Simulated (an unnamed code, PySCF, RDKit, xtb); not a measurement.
# Si2H2Br2O: from the formula to a structure, part 2 of 2

Task: start from the formula Si2H2Br2O, draw up candidate structures, narrow them down in stages, and characterise the one that lies lowest at 298.15 K.

xtb, the unnamed code and PySCF; isolated molecules. The steps go on from the part before.

## 10. c878b at MP2/def2-TZVPP

input.yaml

```yaml
crystal:
  periodic: [false, false, false]
  atoms:
    - {symbol: Br, position_ang: [-2.702171, 0.561063, -0.396872]}
    - {symbol: Br, position_ang: [3.007414, -1.654045, 0.342015]}
    - {symbol: O, position_ang: [0.280538, -0.008516, 0.304272]}
    - {symbol: Si, position_ang: [-0.758108, 1.216458, 0.683875]}
    - {symbol: Si, position_ang: [0.889687, -1.415155, -0.331411]}
    - {symbol: H, position_ang: [0.120898, -2.567445, 0.181118]}
    - {symbol: H, position_ang: [0.892117, -1.332275, -1.806096]}
basis:
  gaussian:
    orbitals: def2-TZVPP
correlation:
  method: mp2
  frozen_orbitals: {H: 0, Br: 9, Si: 5, O: 1}
```

On the command line:

```bash
$ dft run input.yaml --threads 2 --pin off --max-ram 4350MiB --events-out events.jsonl --progress --plain --runs-dir runs
```

Log:

```text
Warning: RAYON_NUM_THREADS=2 ignored (pool sized by the plan → 2); use --threads N
Functional definition: HF
  name "HF"
  exchange = exact_x
  correlation = 0
1502 factors; integrals over basis functions are off by at most 1.1e-3 eV
mean field evaluation 1: about -157793.9607 eV, gradient 3.9e1 eV
mean field evaluation 2: about -157794.2475 eV, gradient 3.9e1 eV
mean field evaluation 4: about -157797.5012 eV, gradient 3.5e0 eV
mean field evaluation 8: about -157797.5759 eV, gradient 3.6e-1 eV
mean field evaluation 16: about -157797.5769 eV, gradient 1.8e-6 eV
mean field -157797.57692779 eV, -5798.9539930569 hartree, gradient 1.8e-6 eV, S^2 0.000000; 0 other end points of the search recorded, 0 dependent functions left out; unrestricted orbitals would lower it
29 core orbitals not correlated: weight in the atoms' cores, before any rotation towards them, 1.000 or more for the frozen orbitals, at most 0.000 for the correlated occupied ones
reference -157797.57692779 eV, -5798.9539930569 hartree; 25, 25 occupied and 185, 185 virtual orbitals, 1502 factors
second order -27.00059822 eV of doubles, -0.00000000 eV of singles
Total energy: -157824.57752601 eV, -5799.9462467400 hartree
```

Run time: 15 s. Hardware: 2 threads of Intel Xeon Platinum 8259CL at 2.50GHz (Skylake/Cascade Lake), shared host; peak memory 0.76 GiB.

## 11. c211c at CCSD(T)/def2-SVP

input.yaml

```yaml
crystal:
  periodic: [false, false, false]
  atoms:
    - {symbol: Br, position_ang: [-1.800071, -0.617708, 2.964649]}
    - {symbol: Br, position_ang: [0.969406, -2.919173, 2.340861]}
    - {symbol: O, position_ang: [0.218250, -0.477741, 0.468287]}
    - {symbol: Si, position_ang: [-0.500267, -0.247220, -1.036454]}
    - {symbol: Si, position_ang: [0.234508, -0.831182, 2.068169]}
    - {symbol: H, position_ang: [-1.961684, -0.464477, -0.596374]}
    - {symbol: H, position_ang: [1.150089, 0.085280, 2.766475]}
basis:
  gaussian: {orbitals: def2-SVP}
correlation: {method: ccsd_t, frozen_orbitals: {H: 0, Br: 9, Si: 5, O: 1}}
```

On the command line:

```bash
$ dft run input.yaml --threads 2 --pin off --max-ram 4350MiB --events-out events.jsonl --progress --plain --runs-dir runs
```

Log, cut to the lines that bear on the results:

```text
Warning: RAYON_NUM_THREADS=2 ignored (pool sized by the plan → 2); use --threads N
[... 2 set-up lines as earlier in the session ...]
[...]
1175 factors; integrals over basis functions are off by at most 1.2e-3 eV
[...]
mean field -157771.29188570 eV, -5797.9880355768 hartree, gradient 5.8e-6 eV, S^2 0.000000; 0 other end points of the search recorded, 0 dependent functions left out; unrestricted orbitals would lower it
29 core orbitals not correlated: weight in the atoms' cores, before any rotation towards them, 1.000 or more for the frozen orbitals, at most 0.000 for the correlated occupied ones
reference -157771.29188570 eV, -5797.9880355768 hartree; 25, 25 occupied and 70, 70 virtual orbitals, 1175 factors
second order -21.99909068 eV of doubles, -0.00000000 eV of singles
cycle   1  -22.14575769 eV  change   -1.5e-1 eV  update   1.1e-1
[...]
cycle   9  -22.81973440 eV  change   -5.0e-5 eV  update   3.1e-5
perturbative correction -0.55720317 eV, -0.0204768390 hartree
Total energy: -157794.66882327 eV, -5798.8471221873 hartree
```

Wall time 24 s (2 threads of Intel Xeon Platinum 8259CL at 2.50GHz (Skylake/Cascade Lake), shared host); peak memory 0.63 GiB.

For c878b, c211c, c211b the log finds that unrestricted Hartree-Fock orbitals lie lower, a sign to watch the closed-shell reference there.

## 12. Putting it together

Energies in kcal/mol from c878b; G adds the thermal terms to the CCSD(T)/def2-SVP + MP2/def2-TZVPP - MP2/def2-SVP energy. The columns left of the relaxed level are at the tight-binding geometries.

```
label             SMILES     spin  GFN2-xTB  HF/STO-3G  r2SCAN-D4/def2-SVP  B3LYP/6-31G*  HF/def2-SVP  MP2/def2-SVP  CCSD(T)/def2-SVP + MP2/def2-TZVPP - MP2/def2-SVP     G  share at equilibrium     T1
c878b    Br[Si]O[SiH2]Br  singlet       0.0        0.0                 0.0           0.0          0.0           0.0                                               0.0   0.0               100.0 %  0.011
c211c  [SiH]O[SiH](Br)Br  singlet      16.2       19.7                15.8          17.4         15.1          14.7                                              14.3  14.3               < 0.1 %  0.010
c211b  [SiH]O[SiH](Br)Br  singlet      16.3       21.0                16.8          18.0         15.9          15.0                                              14.4  14.9               < 0.1 %  0.010
```

Lowest found: c878b, `Br[Si]O[SiH2]Br`, a singlet of point group C1. Bond lengths: Br1–Si4 2.319 Å, O3–Si4 1.650 Å, Br2–Si5 2.235 Å, O3–Si5 1.659 Å, Si5–H6 1.477 Å, Si5–H7 1.477 Å. Angles: Br1–Si4–O3 102.2°, Si4–O3–Si5 161.5°, Br2–Si5–O3 108.8°, Br2–Si5–H6 107.8°, Br2–Si5–H7 107.8°, O3–Si5–H6 109.7°, O3–Si5–H7 109.6°, H6–Si5–H7 113.0°.

```xyz
7

Br   -2.7022    0.5611   -0.3969
Br    3.0074   -1.6540    0.3420
O     0.2805   -0.0085    0.3043
Si   -0.7581    1.2165    0.6839
Si    0.8897   -1.4152   -0.3314
H     0.1209   -2.5674    0.1811
H     0.8921   -1.3323   -1.8061
```

## 13. Density, orbitals and dipole (PBE0/def2-TZVPD)

input.yaml

```yaml
crystal:
  periodic: [false, false, false]
  atoms:
    - symbol: Br
      position_ang: [-2.702171, 0.561063, -0.396872]
    - symbol: Br
      position_ang: [3.007414, -1.654045, 0.342015]
    - symbol: O
      position_ang: [0.280538, -0.008516, 0.304272]
    - symbol: Si
      position_ang: [-0.758108, 1.216458, 0.683875]
    - symbol: Si
      position_ang: [0.889687, -1.415155, -0.331411]
    - symbol: H
      position_ang: [0.120898, -2.567445, 0.181118]
    - symbol: H
      position_ang: [0.892117, -1.332275, -1.806096]
basis:
  gaussian: {orbitals: def2-TZVPD}
output: {forces: true, orbitals: {seedname: orbitals}}
hamiltonian: {xc: {name: PBE0}}
```

On the command line:

```bash
$ dft run input.yaml --threads 2 --pin off --max-ram 4350MiB --events-out events.jsonl --progress --plain --runs-dir runs
```

Log, cut to the lines that bear on the results:

```text
Warning: RAYON_NUM_THREADS=2 ignored (pool sized by the plan → 2); use --threads N
Functional definition: PBE0
  name "PBE0"
[...]
1822 factors; their error is unknown
[...]
mean field -157908.10641161 eV, -5803.0158766678 hartree, gradient 4.7e-5 eV, S^2 0.000000; 0 other end points of the search recorded, 0 dependent functions left out
[...]
reference -157908.10646108 eV, -5803.0158784857 hartree; 54, 54 occupied and 204, 204 virtual orbitals, 1822 factors
Total energy: -157908.10646108 eV, -5803.0158784857 hartree
Atom 0 at    -2.702171     0.561063    -0.396872 Å, force     0.328582     0.083795     0.166343 eV/Å
Atom 1 at     3.007414    -1.654045     0.342015 Å, force    -0.362266     0.057794    -0.104313 eV/Å
Atom 2 at     0.280538    -0.008516     0.304272 Å, force    -0.138161    -0.007084    -0.050604 eV/Å
Atom 3 at    -0.758108     1.216458     0.683875 Å, force     0.119186    -0.631789    -0.341531 eV/Å
Atom 4 at     0.889687    -1.415155    -0.331411 Å, force     0.036382     0.444516     0.290192 eV/Å
Atom 5 at     0.120898    -2.567445     0.181118 Å, force     0.012611     0.033640     0.008483 eV/Å
Atom 6 at     0.892117    -1.332275    -1.806096 Å, force     0.003667     0.019128     0.031432 eV/Å
Dipole moment:     0.076178    -0.019151     0.007360 e Å
```

It took 20 s on 2 threads of Intel Xeon Platinum 8259CL at 2.50GHz (Skylake/Cascade Lake), shared host; peak memory 1.2 GiB.

## 14. Frequencies after a tight-binding relaxation (GFN2-xTB)

start.xyz

```xyz
7
c878b
Br    -2.702171     0.561063    -0.396872
Br     3.007414    -1.654045     0.342015
O      0.280538    -0.008516     0.304272
Si    -0.758108     1.216458     0.683875
Si     0.889687    -1.415155    -0.331411
H      0.120898    -2.567445     0.181118
H      0.892117    -1.332275    -1.806096
```

On the command line:

```bash
$ xtb start.xyz --gfn 2 --ohess tight
```

Log, cut to the lines that bear on the results:

```text
* xtb version 6.7.1
[...]
          :  # basis functions                  46          :
[...]
          :  # electrons                        30          :
[...]
          :  Hamiltonian                  GFN2-xTB          :
[...]
          :  net charge                          0          :
          :  unpaired electrons                  0          :
[...]
   *** convergence criteria satisfied after 17 iterations ***
[...]
   *** GEOMETRY OPTIMIZATION CONVERGED AFTER 8 ITERATIONS ***
[...]
   *** convergence criteria satisfied after 3 iterations ***
[...]
         ::                     SUMMARY                     ::
         :::::::::::::::::::::::::::::::::::::::::::::::::::::
         :: total energy             -16.886527974762 Eh    ::
         :: gradient norm              0.000338350320 Eh/a0 ::
         :: HOMO-LUMO gap              2.972632706768 eV    ::
         ::.................................................::
         :: SCC energy               -16.949913592234 Eh    ::
         :: -> isotropic ES            0.056395073502 Eh    ::
         :: -> anisotropic ES         -0.007493437716 Eh    ::
         :: -> anisotropic XC         -0.028944693495 Eh    ::
         :: -> dispersion             -0.007338901639 Eh    ::
         :: repulsion energy           0.063385617472 Eh    ::
         :: add. restraining           0.000000000000 Eh    ::
         :: total charge               0.000000000000 e     ::
         :::::::::::::::::::::::::::::::::::::::::::::::::::::
[...]
        15        2.0000           -0.3967335             -10.7957 (HOMO)
        16                         -0.2874914              -7.8230 (LUMO)
[...]
     #   Z          covCN         q      C6AA      α(0)
     1  35 Br       0.828    -0.268   192.281    22.357
     2  35 Br       0.830    -0.222   190.973    22.281
     3   8 O        1.544    -0.451    21.952     6.321
     4  14 Si       1.649     0.512   180.208    28.548
     5  14 Si       3.497     0.581    98.673    19.229
     6   1 H        0.922    -0.076     4.778     3.419
     7   1 H        0.922    -0.076     4.788     3.422
[...]
          | TOTAL ENERGY              -16.886527974769 Eh   |
          | TOTAL ENTHALPY            -16.853996267480 Eh   |
          | TOTAL FREE ENERGY         -16.899130181062 Eh   |
          | GRADIENT NORM               0.000338359331 Eh/α |
[...]
```

## 15. Electronic excitations (TD-B3LYP/def2-SVPD)

An in-house driver calls PySCF's response routines at TD-B3LYP/def2-SVPD; it has no typed input.

Log:

```text
coarse grid: 37616 points
cycle   1  E = -5802.9865015313  dE = -1.747e+00  |g| = 7.985e-01  |ddm| = 3.592e+00
cycle   2  E = -5802.5396203349  dE =  4.469e-01  |g| = 1.660e+00  |ddm| = 2.055e+00
cycle   3  E = -5803.1049256033  dE = -5.653e-01  |g| = 1.828e-01  |ddm| = 1.381e+00
cycle   4  E = -5803.1130891126  dE = -8.164e-03  |g| = 9.594e-02  |ddm| = 3.984e-01
cycle   5  E = -5803.1158998174  dE = -2.811e-03  |g| = 1.833e-02  |ddm| = 1.437e-01
cycle   6  E = -5803.1159401765  dE = -4.036e-05  |g| = 4.700e-03  |ddm| = 2.723e-02
cycle   7  E = -5803.1159467563  dE = -6.580e-06  |g| = 1.050e-03  |ddm| = 8.083e-03
final grid: 71952 points
cycle   8  E = -5803.1160077094  dE =  2.512e-07  |g| = 1.488e-03  |ddm| = 4.471e-03
cycle   9  E = -5803.1160070493  dE =  6.601e-07  |g| = 2.185e-03  |ddm| = 5.000e-03
cycle  10  E = -5803.1160083037  dE = -1.254e-06  |g| = 2.219e-04  |ddm| = 2.877e-03
cycle  11  E = -5803.1160083127  dE = -9.042e-09  |g| = 3.285e-05  |ddm| = 1.990e-04
cycle  12  E = -5803.1160083129  dE = -1.864e-10  |g| = 5.050e-06  |ddm| = 3.639e-05
converged SCF energy = -5803.1160083129

Static polarisability (au): isotropic 104.809, principal 80.638 96.914 136.876

Singlet excitations
state   eV       nm        f      main configurations
  1   4.0106    309.1   0.02342   H->L 0.97
  2   4.4559    278.2   0.00206   H-1->L 0.96
  3   4.9994    248.0   0.01143   H-2->L 0.67, H-3->L 0.30
  4   5.0495    245.5   0.01229   H-3->L 0.62, H-2->L 0.33
  5   5.2449    236.4   0.00026   H-4->L 0.97
  6   6.1084    203.0   0.02346   H->L+1 0.68, H->L+2 0.29
  7   6.2872    197.2   0.09661   H->L+2 0.41, H->L+3 0.34, H->L+1 0.17
  8   6.3469    195.3   0.00895   H-5->L 0.96

Triplet excitations (Tamm-Dancoff, eV): 2.6310 4.3054 4.3548
```

The roots found:

```csv
excited state,energy (eV),strength
1,4.011,0.0234
2,4.456,0.0021
3,4.999,0.0114
4,5.050,0.0123
5,5.245,0.0003
6,6.108,0.0235
7,6.287,0.0966
8,6.347,0.0089
```

## 16. NMR shieldings (GIAO PBE0/pcSseg-1)

An in-house driver calls PySCF's response routines at GIAO PBE0/pcSseg-1; it has no typed input.

Log:

```text
coarse grid: 37616 points
cycle   1  E = -5802.2504670249  dE = -2.031e+00  |g| = 1.200e+00  |ddm| = 2.772e+00
cycle   2  E = -5801.9677921063  dE =  2.827e-01  |g| = 1.481e+00  |ddm| = 1.357e+00
cycle   3  E = -5802.3304389569  dE = -3.626e-01  |g| = 4.953e-01  |ddm| = 1.141e+00
cycle   4  E = -5802.3748608342  dE = -4.442e-02  |g| = 6.786e-02  |ddm| = 3.624e-01
cycle   5  E = -5802.3757977110  dE = -9.369e-04  |g| = 4.481e-02  |ddm| = 1.394e-01
cycle   6  E = -5802.3763278898  dE = -5.302e-04  |g| = 6.278e-03  |ddm| = 5.455e-02
cycle   7  E = -5802.3763323078  dE = -4.418e-06  |g| = 1.630e-03  |ddm| = 6.976e-03
final grid: 71952 points
cycle   8  E = -5802.3763875796  dE =  1.439e-07  |g| = 1.952e-03  |ddm| = 3.807e-03
cycle   9  E = -5802.3763871403  dE =  4.393e-07  |g| = 2.467e-03  |ddm| = 4.529e-03
cycle  10  E = -5802.3763884110  dE = -1.271e-06  |g| = 2.545e-04  |ddm| = 2.480e-03
cycle  11  E = -5802.3763884229  dE = -1.194e-08  |g| = 4.762e-05  |ddm| = 1.765e-04
cycle  12  E = -5802.3763884234  dE = -4.657e-10  |g| = 8.132e-06  |ddm| = 4.065e-05
converged SCF energy = -5802.3763884234

GIAO shielding tensors (ppm)
atom      isotropic    diamagn.    paramagn.     s11        s22        s33       span
  0 Br    1591.750    3127.078   -1535.329    273.191   1776.026   2726.033   2452.842
  1 Br    2561.784    3124.250    -562.466   2141.448   2682.944   2860.962    719.514
  2 O       88.693     398.342    -309.649    -23.192    103.227    186.044    209.236
  3 Si     174.463     874.283    -699.819   -156.092    267.533    411.949    568.041
  4 Si     362.200     876.083    -513.883    322.749    378.770    385.079     62.330
  5 H       25.342      27.156      -1.814     20.370     25.125     30.529     10.159
  6 H       25.355      27.442      -2.087     20.405     25.089     30.570     10.165
```

Isotropic shieldings, averaged over atoms that the bond graph makes equivalent (absolute, not shifts; non-relativistic, which misses 10 ppm and more beside bromine and heavier atoms):

```csv
atoms,shielding (ppm)
Br1,1591.7
Br2,2561.8
O3,88.7
Si4,174.5
Si5,362.2
"H6, H7",25.35
```

## 17. The cation at the same geometry (PBE0/def2-TZVPD)

input.yaml

```yaml
crystal:
  periodic: [false, false, false]
  atoms:
    - {symbol: Br, position_ang: [-2.702171, 0.561063, -0.396872]}
    - {symbol: Br, position_ang: [3.007414, -1.654045, 0.342015]}
    - {symbol: O, position_ang: [0.280538, -0.008516, 0.304272]}
    - {symbol: Si, position_ang: [-0.758108, 1.216458, 0.683875]}
    - {symbol: Si, position_ang: [0.889687, -1.415155, -0.331411]}
    - {symbol: H, position_ang: [0.120898, -2.567445, 0.181118]}
    - {symbol: H, position_ang: [0.892117, -1.332275, -1.806096]}
basis:
  gaussian:
    orbitals: def2-TZVPD
total_charge: 1
magnetization:
  spin_polarized: true
  initial_magnetization: 1
hamiltonian:
  xc: {name: PBE0}
```

On the command line:

```bash
$ dft run input.yaml --threads 2 --pin off --max-ram 4350MiB --events-out events.jsonl --progress --plain --runs-dir runs
```

Log:

```text
Warning: RAYON_NUM_THREADS=2 ignored (pool sized by the plan → 2); use --threads N
[... 2 set-up lines as earlier in the session ...]
  parameter a = 0.25
  parameter kappa = 0.804
  parameter beta = 0.06672455060314922
  exchange = (1 - a)*pbe_x(kappa = kappa, mu = beta*pi^2/3) + a*exact_x
  correlation = pbe_c(beta = beta)
1822 factors; their error is unknown
mean field evaluation 1: about -157886.5582 eV, gradient 5.6e1 eV
mean field evaluation 2: about -157774.2346 eV, gradient 1.4e2 eV
mean field evaluation 4: about -157897.2905 eV, gradient 1.2e1 eV
mean field evaluation 8: about -157897.8882 eV, gradient 2.3e-1 eV
mean field evaluation 16: about -157898.5339 eV, gradient 4.4e-3 eV
mean field evaluation 32: about -157898.5339 eV, gradient 2.3e-5 eV
mean field evaluation 64: about -157898.5303 eV, gradient 1.7e-1 eV
mean field -157898.53389362 eV, -5802.6640931200 hartree, gradient 6.4e-6 eV, S^2 0.759206; 8 other end points of the search recorded, 0 dependent functions left out
reference -157898.53393604 eV, -5802.6640946792 hartree; 54, 53 occupied and 204, 205 virtual orbitals, 1822 factors
Total energy: -157898.53393604 eV, -5802.6640946792 hartree
```

Wall time 3.6 min (2 threads of Intel Xeon Platinum 8259CL at 2.50GHz (Skylake/Cascade Lake), shared host); peak memory 1.3 GiB.

Difference from the parent: 9.57 eV.

## 18. The anion at the same geometry (PBE0/def2-TZVPD)

Changes to input.yaml since step 17:

```diff
@@ -11,9 +11,6 @@
 basis:
-  gaussian:
-    orbitals: def2-TZVPD
-total_charge: 1
-magnetization:
-  spin_polarized: true
-  initial_magnetization: 1
-hamiltonian:
-  xc: {name: PBE0}
+  gaussian: {orbitals: def2-TZVPD}
+total_charge: -1
+magnetization: {spin_polarized: true, initial_magnetization: 1}
+hamiltonian: {xc: pbe0}
+scf: {lower_state_search: off}
```

On the command line:

```bash
$ dft run input.yaml --threads 2 --pin off --max-ram 4350MiB --events-out events.jsonl --progress --plain --runs-dir runs
```

Log, cut to the lines that bear on the results:

```text
Warning: RAYON_NUM_THREADS=2 ignored (pool sized by the plan → 2); use --threads N
[... 2 set-up lines as earlier in the session ...]
[...]
1822 factors; their error is unknown
[...]
mean field -157908.99235219 eV, -5803.0484343836 hartree, gradient 4.3e-6 eV, S^2 0.760571; 0 other end points of the search recorded, 0 dependent functions left out
reference -157908.99240436 eV, -5803.0484363010 hartree; 55, 54 occupied and 203, 204 virtual orbitals, 1822 factors
Total energy: -157908.99240436 eV, -5803.0484363010 hartree
Checks for a lower state left out: stability, starts, cluster_reference, orbital_swaps, neighbouring_geometries, increment
```

It took 24 s on 2 threads of Intel Xeon Platinum 8259CL at 2.50GHz (Skylake/Cascade Lake), shared host; peak memory 1 GiB.

Parent less the species with the added electron: 0.89 eV.

## 19. The triplet at the same geometry (PBE0/def2-TZVPD)

Changes to input.yaml since step 18:

```diff
@@ -12,5 +12,3 @@
   gaussian: {orbitals: def2-TZVPD}
-total_charge: -1
-magnetization: {spin_polarized: true, initial_magnetization: 1}
-hamiltonian: {xc: pbe0}
-scf: {lower_state_search: off}
+magnetization: {spin_polarized: true, initial_magnetization: 2}
+hamiltonian: {xc: {name: PBE0}}
```

On the command line:

```bash
$ dft run input.yaml --threads 2 --pin off --max-ram 4350MiB --events-out events.jsonl --progress --plain --runs-dir runs
```

Log, cut to the lines that bear on the results:

```text
Warning: RAYON_NUM_THREADS=2 ignored (pool sized by the plan → 2); use --threads N
[... 7 set-up lines as earlier in the session ...]
1822 factors; their error is unknown
mean field evaluation 1: about -157899.6379 eV, gradient 4.0e1 eV
mean field evaluation 2: about -157867.1023 eV, gradient 9.2e1 eV
mean field evaluation 4: about -157904.8730 eV, gradient 3.7e0 eV
mean field evaluation 8: about -157904.9457 eV, gradient 1.7e-1 eV
mean field evaluation 16: about -157905.5917 eV, gradient 1.3e-3 eV
mean field -157905.59165956 eV, -5802.9234612347 hartree, gradient 5.1e-5 eV, S^2 2.004379; 0 other end points of the search recorded, 0 dependent functions left out
reference -157905.59170714 eV, -5802.9234629833 hartree; 55, 53 occupied and 203, 205 virtual orbitals, 1822 factors
Total energy: -157905.59170714 eV, -5802.9234629833 hartree
```

It took 35 s on 2 threads of Intel Xeon Platinum 8259CL at 2.50GHz (Skylake/Cascade Lake), shared host; peak memory 1.1 GiB.

It lies 2.51 eV above the singlet.

## 20. Results

What follows sums up all 2 parts.

| quantity | value |
| --- | --- |
| lowest structure found | Br[Si]O[SiH2]Br, singlet, C1 |
| next finalist | [SiH]O[SiH](Br)Br, singlet, 14.3 kcal/mol higher in G |
| share at equilibrium, among the finalists | 100.0 % |
| funnel | 65 starts, 59 minima at GFN2-xTB, 11 screening runs, 4 relaxed, 3 ranked |
| harmonic wavenumbers, lowest and highest (B3LYP/6-31G*) | 6 and 2317 cm⁻¹ |
| rotational constants, same geometry | 0.1896, 0.01048, 0.009969 cm⁻¹ |
| dipole moment (PBE0/def2-TZVPD) | 0.38 D |
| HOMO energy (PBE0/def2-TZVPD) | -7.65 eV |
| LUMO energy (PBE0/def2-TZVPD) | -2.57 eV |
| HOMO–LUMO gap (PBE0/def2-TZVPD) | 5.08 eV |
| lowest excitation (TD-B3LYP/def2-SVPD) | 4.01 eV (f = 0.023) |
| strongest of the states computed, same level | 6.29 eV (f = 0.097) |
| lowest triplet excitation, same level, Tamm-Dancoff | 2.63 eV |
| vertical ionisation energy | 9.57 eV |
| vertical electron affinity | 0.89 eV |
| vertical triplet less singlet | +2.51 eV |

In words: The search ends on `Br[Si]O[SiH2]Br`. The margin of 14.3 kcal/mol over the next finalist is beyond the usual error of the last level; it says nothing of structures that weren't ranked. GFN2-xTB, HF/STO-3G, r2SCAN-D4/def2-SVP, B3LYP/6-31G*, HF/def2-SVP and MP2/def2-SVP already put its bonding pattern lowest among the structures in one piece. 5 minima inside the window were never screened. Lowest found is not proven lowest: the search is finite, and each finalist counts with one conformer. Patterns outside the rules of the enumeration were met only by chance.
